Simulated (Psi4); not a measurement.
**SnH4S (Sn(SH)H3) at B3LYP/def2-SVP (core potential, sweep point 1)**

Aim: the vertical singlet–triplet gap of SnH4S (Sn(SH)H3) at B3LYP/def2-SVP (core potential, sweep point 1), from 2 runs. 

Program for the calculation: Psi4 1.11.

### Step 1. The structure to begin with

SnH4S has 6 atoms, charge 0, and is taken as a singlet. SMILES: `[H][Sn]([H])([H])[SH]`. Geometry: a GFN2-xTB relaxation, a rough one for these elements and not checked as a minimum.

Bond lengths: Sn1–S2 2.389 Å, S2–H3 1.324 Å, Sn1–H4 1.663 Å, Sn1–H5 1.673 Å, Sn1–H6 1.676 Å. Angles: Sn1–S2–H3 95.6°, S2–Sn1–H4 106.7°, S2–Sn1–H5 110.6°, S2–Sn1–H6 110.3°, H4–Sn1–H5 110.1°, H4–Sn1–H6 110.0°, H5–Sn1–H6 109.1°.

### Step 2. The energy at B3LYP/def2-SVP (core potential, sweep point 1)

The input, run.py:

```python
import psi4

psi4.set_memory('1600 MB')
psi4.set_num_threads(1)
psi4.core.set_output_file('h4ssn.out', False)

molecule = psi4.geometry("""
0 1
Sn     0.200320    -0.012540    -0.547580
S      0.253630     0.008640     1.840730
H     -1.059420     0.065470     1.998090
H      1.781600    -0.013620    -1.062170
H     -0.593590     1.340570    -1.129870
H     -0.582540    -1.388520    -1.099190
symmetry c1
""")

psi4.set_options(dict(basis='def2-SVP', puream=True, scf_type='pk', dft_radial_points=99, dft_spherical_points=590))

energy_value, wavefunction = psi4.energy('B3LYP', return_wfn=True)
print(f'B3LYP energy: {energy_value:.10f} Eh')
for k, v in sorted(psi4.core.scalar_variables().items()):
    print(f'{k:45s} {v:18.10f}')
```

Launch:

```
$ python run.py
```

h4ssn.out:

```text
[...]
    !!!  WARNING: ECP capability is in beta. Please check occupations closely.  !!!
[...]
  Running in c1 symmetry.
[...]
  Nuclear repulsion =  117.999332221613912
[...]
  Multiplicity = 1
[...]
  Nalpha       = 21
  Nbeta        = 21
[...]
    Number of basis functions: 64
[...]
   @RKS iter   1:  -614.77369386656903   -1.23166e+00   5.38681e-03 DIIS/ADIIS
[...]
   @RKS iter   8:  -614.84905404437427   -5.94855e-09   1.51967e-07 DIIS
[...]
    Orbital Energies [Eh]
    ---------------------
    Doubly Occupied:
       1A    -88.834158     2A     -7.930180     3A     -5.898489
       4A     -5.895889     5A     -5.889575     6A     -5.112997
       7A     -3.455899     8A     -3.452980     9A     -3.452348
      10A     -1.040886    11A     -1.039221    12A     -1.038506
      13A     -1.033524    14A     -1.033404    15A     -0.719285
      16A     -0.525893    17A     -0.404670    18A     -0.341722
      19A     -0.337670    20A     -0.310136    21A     -0.251331
[...]
  @RKS Final Energy:  -614.84905404437427
   => Energetics <=
    Nuclear Repulsion Energy =            117.9993322216139120
    One-Electron Energy =               -1163.7542258403379947
    Two-Electron Energy =                 467.5313878266919687
    DFT Exchange-Correlation Energy =     -36.6255482523422415
    Empirical Dispersion Energy =           0.0000000000000000
    VV10 Nonlocal Energy =                  0.0000000000000000
    Total Energy =                       -614.8490540443742702
[...]
 Multipole Moments:
 ------------------------------------------------------------------------------------
     Multipole            Electronic (a.u.)      Nuclear  (a.u.)        Total (a.u.)
 ------------------------------------------------------------------------------------
 L = 1.  Multiply by 2.5417464519 to convert [e a0] to [Debye]
 Dipole X            :          0.6572656           -0.9838594           -0.3265938
 Dipole Y            :         -0.3545323            0.3700794            0.0155472
 Dipole Z            :        -35.0050091           34.5741489           -0.4308602
 Magnitude           :                                                    0.5408750
[...]
```

The script printed:

```text
B3LYP energy: -614.8490540444 Eh
CURRENT ENERGY                                   -614.8490540444
CURRENT REFERENCE ENERGY                         -614.8490540444
DD SOLVATION ENERGY                                 0.0000000000
DFT FUNCTIONAL TOTAL ENERGY                      -614.8490540444
DFT TOTAL ENERGY                                 -614.8490540444
DFT VV10 ENERGY                                     0.0000000000
DFT XC ENERGY                                     -36.6255482523
GRID ELECTRONS ALPHA                               20.9999997091
GRID ELECTRONS BETA                                20.9999997091
GRID ELECTRONS TOTAL                               41.9999994181
NUCLEAR REPULSION ENERGY                          117.9993322216
ONE-ELECTRON ENERGY                             -1163.7542258403
PCM POLARIZATION ENERGY                             0.0000000000
PE ENERGY                                           0.0000000000
SCF ITERATION ENERGY                             -614.8490540444
SCF ITERATIONS                                      8.0000000000
SCF TOTAL ENERGY                                 -614.8490540444
TWO-ELECTRON ENERGY                               467.5313878267
XC GRID RADIAL POINTS                              99.0000000000
XC GRID SPHERICAL POINTS                          590.0000000000
XC GRID TOTAL POINTS                           332648.0000000000
```

It took 11 s on 1 thread of Intel Xeon Platinum 8259CL at 2.50GHz (Skylake/Cascade Lake), shared host; peak memory 0.78 GiB.

### Step 3. The triplet, same level

The input, calc.py:

```python
import psi4

psi4.set_memory(1600000000)
psi4.set_num_threads(1)
psi4.set_output_file('output.dat', False)

m = psi4.geometry("""
0 3
Sn     0.200320    -0.012540    -0.547580
S      0.253630     0.008640     1.840730
H     -1.059420     0.065470     1.998090
H      1.781600    -0.013620    -1.062170
H     -0.593590     1.340570    -1.129870
H     -0.582540    -1.388520    -1.099190
symmetry c1
""")

psi4.set_options({
    'reference': 'uks',
    'puream': True,
    'scf_type': 'pk',
    'dft_radial_points': 99,
    'dft_spherical_points': 590,
    'maxiter': 150,
})

E = psi4.energy("b3lyp/def2-SVP")
print(f'b3lyp/def2-SVP energy: {E:.10f} Eh')
```

Launch:

```
$ python calc.py
```

output.dat:

```text
[...]
    !!!  WARNING: ECP capability is in beta. Please check occupations closely.  !!!
[...]
  Running in c1 symmetry.
[...]
  Nuclear repulsion =  117.999332221613912
[...]
  Multiplicity = 3
[...]
  Nalpha       = 22
  Nbeta        = 20
[...]
    Number of basis functions: 64
[...]
   @UKS iter   1:  -614.54384654310729   -1.00181e+00   5.93283e-03 DIIS/ADIIS
[...]
   @UKS iter  10:  -614.66200312294507   -1.98114e-07   9.58056e-07 DIIS
[...]
   @S^2 Observed:                2.004437611E+00
[...]
    Orbital Energies [Eh]
    ---------------------
    Alpha Occupied:
       1A    -88.907595     2A     -8.006239     3A     -5.978429
       4A     -5.970435     5A     -5.965965     6A     -5.081777
       7A     -3.425024     8A     -3.421823     9A     -3.420133
      10A     -1.011969    11A     -1.010117    12A     -1.007787
      13A     -1.003252    14A     -1.002579    15A     -0.796560
      16A     -0.524823    17A     -0.457427    18A     -0.372685
      19A     -0.359164    20A     -0.321679    21A     -0.320845
      22A     -0.080520
    Alpha Virtual:
      23A     -0.004419    24A      0.038386    25A      0.040375
[...]
  @UKS Final Energy:  -614.66200312294507
   => Energetics <=
    Nuclear Repulsion Energy =            117.9993322216139120
    One-Electron Energy =               -1163.1428630049058484
    Two-Electron Energy =                 467.0810355572533581
    DFT Exchange-Correlation Energy =     -36.5995078969064949
    Empirical Dispersion Energy =           0.0000000000000000
    VV10 Nonlocal Energy =                  0.0000000000000000
    Total Energy =                       -614.6620031229450660
[...]
 Multipole Moments:
 ------------------------------------------------------------------------------------
     Multipole            Electronic (a.u.)      Nuclear  (a.u.)        Total (a.u.)
 ------------------------------------------------------------------------------------
 L = 1.  Multiply by 2.5417464519 to convert [e a0] to [Debye]
 Dipole X            :          0.7209756           -0.9838594           -0.2628838
 Dipole Y            :         -0.3532143            0.3700794            0.0168651
 Dipole Z            :        -33.5306732           34.5741489            1.0434757
 Magnitude           :                                                    1.0762127
[...]
```

On the terminal:

```text
b3lyp/def2-SVP energy: -614.6620031229 Eh
```

Run time: 18 s. Hardware: 1 thread of Intel Xeon Platinum 8259CL at 2.50GHz (Skylake/Cascade Lake), shared host; peak memory 0.78 GiB.

### Step 4. Outcome

Level: B3LYP/def2-SVP (core potential, sweep point 1).

```
                                        quantity          value
                           singlet: total energy  -614.84905 Eh
                          singlet: dipole moment         1.37 D
                            singlet: HOMO energy       -6.84 eV
                            singlet: LUMO energy       -0.47 eV
                          singlet: HOMO–LUMO gap        6.37 eV
                           triplet: total energy  -614.66200 Eh
                          triplet: dipole moment         2.74 D
     triplet: HOMO energy (highest over α and β)       -2.19 eV
                                   triplet: ⟨S²⟩          2.004
vertical energy of the triplet above the singlet       5.090 eV
```

What this shows: At this shape the triplet lies 5.09 eV (491 kJ/mol) above the singlet.
